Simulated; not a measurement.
# CoIr: random occupations of a lattice

Aim: for CoIr, place the elements on a lattice in several ways and compare the relaxed cells.

Program: an electronic-structure code. Level of theory: DFT PBE, scalar-relativistic, plane waves, PAW. These are calculated values, not measurements.

## 1. The structure to begin with

The cell holds 16 atoms (Co8Ir8): a = 6.415 Å, b = 6.415 Å, c = 6.415 Å, α = 109.47°, β = 109.47°, γ = 109.47°.

The sites of an ideal fcc lattice, at a guessed lattice constant, take 8 Ir, 8 Co (sublattices apart by semicolons), with a shake of 0.02 Å. Warren-Cowley parameters of the first shell (negative: unlike neighbours preferred): Co-Ir +0.00. In a cell this small the draw can fall short of the order aimed at.

Coordinates:

```cif
data_structure
_symmetry_space_group_name_H-M 'P 1'
_symmetry_Int_Tables_number 1
_cell_length_a 6.4148
_cell_length_b 6.4148
_cell_length_c 6.4148
_cell_angle_alpha 109.471
_cell_angle_beta 109.471
_cell_angle_gamma 109.471
_cell_volume 203.20
loop_
_atom_site_label
_atom_site_type_symbol
_atom_site_fract_x
_atom_site_fract_y
_atom_site_fract_z
_atom_site_occupancy
Co1 Co 0.25176 0.99631 0.74842 1
Co2 Co 0.50127 0.00873 0.50359 1
Co3 Co 0.75091 0.49486 0.75615 1
Co4 Co 0.24811 0.25674 0.50640 1
Co5 Co 0.49771 0.25204 0.25434 1
Co6 Co 0.99770 0.74675 0.24465 1
Co7 Co 0.75724 0.24993 0.00025 1
Co8 Co 0.50519 0.50020 0.00069 1
Ir1 Ir 0.00065 0.24679 0.74885 1
Ir2 Ir 0.49784 0.75390 0.75037 1
Ir3 Ir 0.99660 0.50124 0.50242 1
Ir4 Ir 0.74818 0.99729 0.25307 1
Ir5 Ir 0.75087 0.75221 0.49793 1
Ir6 Ir 0.00637 0.00928 0.00298 1
Ir7 Ir 0.24791 0.49904 0.24811 1
Ir8 Ir 0.24771 0.74699 0.99964 1
```

## 2. Relaxation without symmetry, coarse mesh

A cheap relaxation: coarse mesh, no symmetry, loose thresholds.

The input, input.yaml:

```yaml
crystal:
  lattice:
    - [-3.7035758, 3.7035758, -3.7035758]
    - [3.7035758, 3.7035758, 3.7035758]
    - [3.7035758, -3.7035758, -3.7035758]
  atoms:
    - { symbol: Co, position: [0.2517570069, 0.9963081464, 0.748423266], spin: 3.0 }
    - { symbol: Co, position: [0.5012724285, 0.008726612, 0.5035903422], spin: 3.0 }
    - { symbol: Co, position: [0.7509146988, 0.4948603519, 0.756150064], spin: 3.0 }
    - { symbol: Co, position: [0.2481092362, 0.2567402045, 0.5063999722], spin: 3.0 }
    - { symbol: Co, position: [0.4977103555, 0.2520424768, 0.2543403136], spin: 3.0 }
    - { symbol: Co, position: [0.9976966931, 0.7467462998, 0.2446458455], spin: 3.0 }
    - { symbol: Co, position: [0.7572373711, 0.2499338144, 0.0002473582], spin: 3.0 }
    - { symbol: Co, position: [0.5051916024, 0.5002027716, 0.000686594], spin: 3.0 }
    - { symbol: Ir, position: [0.0006530633, 0.2467929078, 0.7488527253] }
    - { symbol: Ir, position: [0.4978371931, 0.7538994053, 0.7503732219] }
    - { symbol: Ir, position: [0.9965979534, 0.5012350812, 0.5024174973] }
    - { symbol: Ir, position: [0.7481760362, 0.9972878348, 0.253067996] }
    - { symbol: Ir, position: [0.7508717594, 0.7522136106, 0.4979317815] }
    - { symbol: Ir, position: [0.0063741715, 0.0092751431, 0.0029790587] }
    - { symbol: Ir, position: [0.2479062358, 0.4990438888, 0.2481059321] }
    - { symbol: Ir, position: [0.2477097664, 0.746991646, 0.9996358173] }
  symmetry: { detect: false }
basis:
  ecutwfc: 420
kpoints:
  mp_grid: { grid: [3, 3, 3], shift: [0.0, 0.0, 0.0] }
hamiltonian:
  xc: pbe
scf:
  occupations: { method: gaussian, width: 0.1 }
  lower_state_search: "off"
output:
  forces: true
  stress: true
  eigenvalues: true
  populations: true
magnetization:
  spin_polarized: true
relax:
  adjacent_minimum: "off"
  f_tol: 0.04
  max_steps: 50
  cell: { stress_tol: 0.3 }
```

Launch:

```
> dft run input.yaml --threads 4 --pin off --max-ram 9216MiB --backend cpu --events-out ev --progress --plain --runs-dir out
```

Output, cut to the lines that bear on the results:

```text
Warning: RAYON_NUM_THREADS=4 ignored (pool sized by the plan → 4); use --threads N
[...]
Pseudopotentials: kind: paw
Pseudopotential: Co, paw, valence charge 17, recommended cutoff 420 eV (normal), Co.paw
Pseudopotential: Ir, paw, valence charge 17, recommended cutoff 420 eV (normal), Ir.paw
Functional definition: PBE
[...]
Crystal: 16 atoms, lattice volume = 203.200 Å³
Basis set: ecut = 420 eV, 3997 PW (Γ), exchange–correlation on 90×90×90 points (8 copies of the dense FFT grid, shifted against one another)
Bands: 178, of which v1, the nominal top of the filled ones, is band 136 counted from 1 (135 counted from 0)
Symmetry: 1 space group operations
k-points: 14 of 27 (time reversal used)
[...]
relax step   1: F+E_penalty+E_count = -136490.92893675 eV  Δ(F+E_penalty+E_count) = +0.000e0 eV  max|allowed force component| = 1.106e0 eV/Å  Δτ_max = 0.0000 Å  P = +5.125 GPa  Ω = 203.200 Å³  (32 SCF iters, dr2 threshold 1.00e-7 eV, accepted)
Crystal: 16 atoms, lattice volume = 207.925 Å³
[...]
Starting moments: Σ|m| = 24 μB on 8 of 16 sites; this step starts from the density that it was given
[...]
spin=Collinear: Kerker preconditioning applied to the charge; magnetization (m = ρ↑ − ρ↓) channel mixes plain (no charge-response kernel on spin).
[...]
SCF iter   5: F=—  HF=-136491.212151 eV  |F-HF|=—  |Δ(HF+E_count)|=   1.70e-3  Δρ=2.57e-3 (↑1.51e-3 ↓2.57e-3)  dr2=9.20e-3  dr2_m=6.28e-3  M=11.871 μB ∫|m|=13.713 μB  β_m=0.57  ethr=3.64e-5  ⟨swp⟩=1.0  Hψ=5038  notcnv=0
```

## 3. The log goes on: elements placed on the fcc lattice at random

Output, continued, cut to the lines that bear on the results:

```text
SCF iter   6: F=—  HF=-136491.217778 eV  |F-HF|=—  |Δ(HF+E_count)|=   5.63e-3  Δρ=7.59e-3 (↑2.41e-3 ↓7.59e-3)  dr2=1.83e-1  dr2_m=1.56e-2  M=11.941 μB ∫|m|=13.791 μB  β_m=0.57  ethr=3.38e-6  ⟨swp⟩=2.0  Hψ=7369  notcnv=0
[...]
Spin contamination: 0.8378 ħ² per cell (⟨S²⟩ above its minimum at these occupations)
[...]
Free energy (F): -136491.302274 eV
[...]
E sigma→0 (E₀):  -136491.254477 eV
Entropy (-TS):   -0.095594 eV (-5.975 meV/atom)
Fermi energy:    21.932984 eV
[...]
--- Forces (eV/Å), atoms counted from 1 ---
  atom   1  Co     0.00016599    -0.00539276     0.00083346
  atom   2  Co     0.00456469    -0.00059849    -0.00131115
  atom   3  Co     0.00010322     0.00586542     0.00013774
```

## 4. The output, continued: elements placed on the fcc lattice at random

Output, continued:

```text
  atom   4  Co     0.00196036    -0.00031391    -0.00417281
  atom   5  Co    -0.00005626     0.00035831    -0.00071847
  atom   6  Co     0.00022099     0.00089271    -0.00102956
  atom   7  Co    -0.00162114     0.00040559     0.00392941
  atom   8  Co    -0.00474039    -0.00064173     0.00146545
  atom   9  Ir    -0.00020677     0.00067519    -0.00089490
  atom  10  Ir     0.00000669    -0.00014787    -0.00040085
  atom  11  Ir     0.00152648    -0.00085632     0.00410723
  atom  12  Ir    -0.00011364     0.00087912     0.00061152
  atom  13  Ir    -0.00376030    -0.00064827    -0.00158645
  atom  14  Ir    -0.00213644    -0.00077475    -0.00368224
  atom  15  Ir     0.00051105     0.00044254     0.00039711
  atom  16  Ir     0.00357492    -0.00014631     0.00231355
  max |Σ_I F_I| component: 1.53e-6 eV/Å
--- Stress (GPa, compression-positive) ---
       -0.006910       0.002960       0.034595
        0.002960       0.048289      -0.000053
        0.034595      -0.000053      -0.005908
  P = ⅓ Tr σ = 0.0118 GPa (0.118 kbar)
--- Band table (eV; the first three rows and the last of 28) ---
  k-point 0 ↑: bands = ["-74.0617", "-74.0522", "-74.0485", "-74.0434", "-74.0302", "-74.0274", "-74.0155", "-74.0141", "-70.7966", "-70.7654", "-70.7566", "-70.7543", "-70.7427", "-70.7406", "-70.5948", "-70.5914", "-37.3985", "-37.3742", "-37.3668", "-37.3639", "-37.3427", "-37.3363", "-37.3345", "-37.3317", "-37.3181", "-37.3049", "-37.3035", "-37.3015", "-37.3011", "-37.2826", "-37.2785", "-37.2712", "-37.2706", "-37.2647", "-37.2619", "-37.2603", "-37.2589", "-37.2584", "-37.2297", "-37.2184", "-28.0101", "-27.9173", "-27.8634", "-27.8510", "-27.8093", "-27.8062", "-27.7756", "-27.7370", "-27.7204", "-27.7058", "-27.6987", "-27.5843", "-27.5546", "-27.4867", "-27.4776", "-27.4679", "-27.4489", "-27.4242", "-27.3863", "-27.3797", "-27.3375", "-27.3326", "-27.3210", "-27.2873", "11.8527", "15.0690", "15.1993", "15.3033", "15.4268", "15.4658", "15.5990", "16.2292", "16.3043", "16.3807", "16.5239", "16.5393", "16.5712", "16.5797", "16.6119", "16.6857", "16.7601", "17.0849", "17.1614", "17.4688", "17.4852", "17.6612", "17.6677", "17.7458", "17.7869", "17.7994", "17.8386", "17.9965", "18.1267", "18.1406", "18.3786", "18.3995", "18.4123", "18.4568", "18.4826", "18.4936", "18.5204", "18.5211", "18.5383", "18.5432", "18.5795", "18.6559", "18.6561", "19.0237", "19.1386", "19.2119", "19.7571", "19.7801", "19.8044", "19.8064", "19.8538", "19.8869", "19.8872", "19.9065", "19.9335", "19.9387", "19.9834", "20.1004", "20.2973", "20.3206", "20.3293", "20.3576", "20.3911", "20.4315", "20.4570", "20.5103", "20.5489", "20.5604", "20.6108", "20.6221", "20.7467", "21.1149", "21.4389", "21.8497", "21.9420", "21.9460", "21.9653", "22.1428", "22.4357", "22.4601", "22.6444", "23.6839", "23.7096", "23.8260", "23.8972", "23.9837", "24.0003", "24.0065", "24.0160", "24.0623", "24.1335", "24.1593", "24.2299", "24.3165", "24.7044", "24.9486", "31.4243", "31.8871", "32.0449", "32.2345", "33.1671", "33.1892", "33.3185", "33.3434", "33.4600", "33.5405", "33.5725", "33.7610", "33.7831", "33.9944", "33.9979", "34.1116", "34.1790", "34.3492"]
  k-point 1 ↑: bands = ["-74.0608", "-74.0530", "-74.0485", "-74.0433", "-74.0309", "-74.0272", "-74.0147", "-74.0143", "-70.7903", "-70.7743", "-70.7577", "-70.7543", "-70.7427", "-70.7372", "-70.5936", "-70.5922", "-37.3986", "-37.3693", "-37.3649", "-37.3623", "-37.3594", "-37.3486", "-37.3397", "-37.3138", "-37.3119", "-37.3117", "-37.3031", "-37.2952", "-37.2913", "-37.2800", "-37.2786", "-37.2775", "-37.2745", "-37.2693", "-37.2632", "-37.2537", "-37.2530", "-37.2502", "-37.2346", "-37.2282", "-27.9614", "-27.9439", "-27.8987", "-27.8768", "-27.8678", "-27.8086", "-27.7986", "-27.7501", "-27.6831", "-27.6457", "-27.6328", "-27.5641", "-27.5616", "-27.4868", "-27.4806", "-27.4555", "-27.4283", "-27.3952", "-27.3881", "-27.3798", "-27.3654", "-27.3506", "-27.3431", "-27.3168", "12.6087", "14.4603", "14.8284", "15.2058", "15.5625", "15.5886", "15.6153", "15.6658", "15.7902", "15.8909", "15.9972", "16.2387", "16.3681", "16.6532", "16.7088", "16.7407", "16.7460", "16.7819", "17.0610", "17.3841", "17.4521", "17.4839", "17.6512", "17.7121", "17.9398", "17.9573", "18.0824", "18.1112", "18.2157", "18.3466", "18.4093", "18.5109", "18.5297", "18.5639", "18.5875", "18.7299", "18.7868", "18.8007", "18.8103", "18.9190", "18.9407", "19.0863", "19.0958", "19.1330", "19.2860", "19.3351", "19.5053", "19.5262", "19.5665", "19.5854", "19.7000", "19.7518", "19.8142", "19.8770", "19.9175", "19.9732", "20.3175", "20.3523", "20.3732", "20.3795", "20.4483", "20.4866", "20.6030", "20.6525", "20.7285", "20.7569", "20.7837", "20.8591", "20.9237", "20.9354", "21.0639", "21.1887", "21.2635", "21.4592", "21.5383", "21.6177", "21.7629", "21.8032", "21.9442", "22.0885", "22.2721", "22.5232", "22.6988", "22.8574", "22.9461", "23.0903", "23.9409", "24.0875", "24.1906", "24.4320", "25.2499", "25.3788", "25.5595", "25.6337", "26.9665", "27.1853", "28.8456", "28.9168", "30.2563", "30.6827", "30.8672", "30.9404", "32.0670", "32.1123", "32.6315", "33.0238", "33.3334", "33.6629", "33.6957", "33.8241", "33.8476", "34.5685", "34.6749", "34.7605"]
  k-point 2 ↑: bands = ["-74.0613", "-74.0526", "-74.0485", "-74.0434", "-74.0306", "-74.0273", "-74.0150", "-74.0143", "-70.7899", "-70.7719", "-70.7609", "-70.7572", "-70.7405", "-70.7361", "-70.5938", "-70.5921", "-37.3986", "-37.3718", "-37.3656", "-37.3633", "-37.3534", "-37.3412", "-37.3366", "-37.3269", "-37.3136", "-37.3065", "-37.3041", "-37.2994", "-37.2936", "-37.2800", "-37.2792", "-37.2776", "-37.2693", "-37.2684", "-37.2608", "-37.2602", "-37.2536", "-37.2533", "-37.2326", "-37.2229", "-27.9803", "-27.9441", "-27.8885", "-27.8549", "-27.8475", "-27.8210", "-27.7826", "-27.7724", "-27.7117", "-27.6722", "-27.6158", "-27.5444", "-27.5218", "-27.5067", "-27.4804", "-27.4681", "-27.4419", "-27.3982", "-27.3849", "-27.3810", "-27.3636", "-27.3534", "-27.3315", "-27.3164", "12.5836", "14.5084", "15.1305", "15.3514", "15.3859", "15.4848", "15.4891", "15.6761", "15.6941", "15.9827", "16.0009", "16.2728", "16.4349", "16.5301", "16.5521", "16.6549", "16.7775", "16.8049", "17.0676", "17.2797", "17.4579", "17.5817", "17.6776", "17.8732", "17.9601", "18.0249", "18.0756", "18.1428", "18.1943", "18.2902", "18.3666", "18.3991", "18.4655", "18.5418", "18.6201", "18.6650", "18.7117", "18.8428", "18.8992", "18.9204", "18.9783", "19.0227", "19.0778", "19.1112", "19.2884", "19.3941", "19.5218", "19.5575", "19.5820", "19.5953", "19.7314", "19.7519", "19.8197", "19.8418", "19.8741", "19.9577", "20.2922", "20.3322", "20.3607", "20.3735", "20.4480", "20.5162", "20.6003", "20.6406", "20.7633", "20.7868", "20.8671", "20.9169", "20.9416", "20.9740", "21.0576", "21.1581", "21.2476", "21.3635", "21.5221", "21.6772", "21.7946", "21.8575", "21.9512", "22.1177", "22.2554", "22.4027", "22.5990", "22.7841", "22.8429", "22.9692", "23.6387", "24.1226", "24.3358", "24.7906", "25.4644", "25.5595", "25.6023", "25.6987", "26.8924", "27.2190", "28.8942", "29.4412", "29.9937", "30.2984", "30.9580", "31.1033", "32.0399", "32.5723", "32.6928", "32.8827", "33.1275", "33.3585", "33.4871", "33.6750", "33.9000", "34.2528", "34.3086", "34.5181"]
  k-point 13 ↓: bands = ["-72.1977", "-72.1889", "-72.1853", "-72.1805", "-72.1775", "-72.1770", "-72.1751", "-72.1736", "-70.7846", "-70.7753", "-70.7628", "-70.7591", "-70.7530", "-70.7287", "-70.5025", "-70.5014", "-35.5903", "-35.5733", "-35.5730", "-35.5695", "-35.5663", "-35.5583", "-35.5437", "-35.5430", "-35.5377", "-35.5223", "-35.5188", "-35.5056", "-35.4852", "-35.4803", "-35.4710", "-35.4689", "-35.4536", "-35.4520", "-35.4350", "-35.4283", "-35.4188", "-35.4035", "-35.3493", "-35.3434", "-27.9982", "-27.9451", "-27.9026", "-27.8667", "-27.8621", "-27.8110", "-27.7933", "-27.6782", "-27.6524", "-27.6414", "-27.5970", "-27.5311", "-27.5206", "-27.5014", "-27.5011", "-27.4480", "-27.4388", "-27.3963", "-27.3226", "-27.3089", "-27.2916", "-27.2828", "-27.2245", "-27.2193", "13.2521", "14.7042", "14.7462", "14.9295", "15.2501", "15.2941", "15.3826", "15.5351", "15.5914", "15.6234", "16.1582", "16.3590", "16.3885", "16.8768", "16.9078", "17.0026", "17.0373", "17.1215", "17.1839", "17.3225", "17.5775", "17.8603", "17.8761", "17.9078", "17.9788", "18.0485", "18.1328", "18.6055", "18.6384", "18.9763", "19.2175", "19.2508", "19.3459", "19.3840", "19.5511", "19.7210", "19.7902", "19.8041", "19.8884", "19.9530", "20.0827", "20.2184", "20.2971", "20.3052", "20.4064", "20.4290", "20.4291", "20.5912", "20.5991", "20.6961", "20.7190", "20.7714", "20.8691", "20.9340", "21.1003", "21.2455", "21.3001", "21.3299", "21.3311", "21.4050", "21.4316", "21.4474", "21.5050", "21.5595", "21.5899", "21.6067", "21.8943", "21.9142", "22.0359", "22.1634", "22.1639", "22.4751", "22.5322", "22.5380", "22.5830", "22.6095", "22.6703", "22.6999", "22.7538", "22.7548", "22.9105", "22.9268", "22.9695", "23.1130", "23.2277", "23.2917", "23.7050", "23.7051", "23.7496", "23.9543", "27.3668", "27.7471", "27.8382", "28.3921", "28.5675", "28.6183", "29.4430", "29.6466", "29.6973", "30.0282", "30.8939", "31.2965", "31.3929", "31.5115", "31.6204", "32.0662", "32.1471", "32.2088", "32.3118", "32.4271", "33.1075", "33.1962", "34.0013", "34.1930"]
--- Relaxed structure (4 steps of the walk, 4 accepted, 1 SCFs on fresh bases) ---
  F+E_penalty+E_count = -136491.30227439 eV   max|allowed force component| = 5.866e-3 eV/Å   (the final SCF, on the basis selected at the relaxed cell)
  cell:  # Å, volume = 205.6587 Å³
    - [-3.6984212005711994, 3.7149413578154014, -3.698381576687865]
    - [3.698372596152784, 3.7148967642006183, 3.698385587491497]
    - [3.742214555788161, -3.7149453686190337, -3.742178942708458]
  atoms:
    - { symbol: Co, position: [0.2589377833292254, 1.0093197478624973, 0.7511303315095808] }
    - { symbol: Co, position: [0.49686154255519455, 0.009264669350100965, 0.5060788147936083] }
    - { symbol: Co, position: [0.7418259350933988, 0.4922159226079782, 0.7511162013859513] }
    - { symbol: Co, position: [0.25887580164631235, 0.2472380457811623, 0.5060806103350423] }
    - { symbol: Co, position: [0.5003652529515833, 0.25076761666438085, 0.25110355745113305] }
    - { symbol: Co, position: [1.0003283378144967, 0.7507306676297039, 0.25107370925592043] }
    - { symbol: Co, position: [0.7418734596478803, 0.2542902133357815, -0.00385127067070834] }
    - { symbol: Co, position: [0.5039070364648502, 0.49229636545491884, -0.00384686213756886] }
    - { symbol: Ir, position: [0.0003594207017060813, 0.25076797060772565, 0.7511118829155274] }
    - { symbol: Ir, position: [0.5003770166950023, 0.7507731034784675, 0.7511126719922149] }
    - { symbol: Ir, position: [0.9956023236397245, 0.500250023792242, 0.49580448873234817] }
    - { symbol: Ir, position: [0.7503785330014816, 1.000766402816694, 0.25112471903148037] }
    - { symbol: Ir, position: [0.7498564615058922, 0.7459857610636781, 0.4958028800280536] }
    - { symbol: Ir, position: [0.005172799418003965, 0.001309531820349256, 0.006442341728385422] }
    - { symbol: Ir, position: [0.2503796230100664, 0.5007632306845217, 0.2511191272866105] }
    - { symbol: Ir, position: [0.250914244125183, 0.7555609220497994, 1.0064445821624206] }
--- Löwdin populations: 16 sites ---
  site symbol       q [e]    m [muB]
     0     Co     16.7093     1.5194
     1     Co     16.7042     1.5322
     2     Co     16.7093     1.5194
     3     Co     16.7041     1.5324
     4     Co     16.7094     1.5064
     5     Co     16.7094     1.5064
     6     Co     16.7041     1.5323
     7     Co     16.7042     1.5322
     8     Ir     16.9097     0.1615
     9     Ir     16.9097     0.1615
    10     Ir     16.8593    -0.0201
    11     Ir     16.8604    -0.0205
    12     Ir     16.8593    -0.0201
    13     Ir     16.8593    -0.0200
    14     Ir     16.8604    -0.0205
    15     Ir     16.8593    -0.0200
  spilling = 0.012384 (of n_electrons = 272.000000)
```

It took 3.4 min on 4 threads of Intel Xeon Platinum 8488C (Sapphire Rapids), shared host; peak memory 1.6 GiB.

Step by step:

| step | energy from step 1 (eV/cell) | largest force component (eV/Å) | pressure (GPa) | volume (Å³) |
| --- | --- | --- | --- | --- |
| 1 | 0.0000 | 1.1057 | 5.13 | 203.20 |
| 2 | -0.2841 | 0.3511 | -2.52 | 207.92 |
| 3 | -0.3628 | 0.1463 | 1.33 | 204.60 |
| 4 | -0.3713 | 0.0059 | 0.01 | 205.66 |
| 5 | -0.3733 | 0.0059 | 0.01 | 205.66 |

Step 1 is the start. Step 5 repeats the geometry before on a plane-wave basis chosen anew for that cell, so the energy can jump there without any move; the table keeps such jumps.

| input's cell | before | after | change |
| --- | --- | --- | --- |
| a (Å) | 6.415 | 6.415 | +0.0 % |
| b (Å) | 6.415 | 6.415 | +0.0 % |
| c (Å) | 6.415 | 6.466 | +0.8 % |
| α (°) | 109.47 | 109.43 | -0.04° |
| β (°) | 109.47 | 109.43 | -0.04° |
| γ (°) | 109.47 | 109.23 | -0.24° |
| volume (Å³/atom) | 12.70 | 12.85 | +1.2 % |

The largest move, 0.11 Å, apart from the change of the cell, is shared by several atoms, Co7 among them.

(Continued in part 2 of 2.)
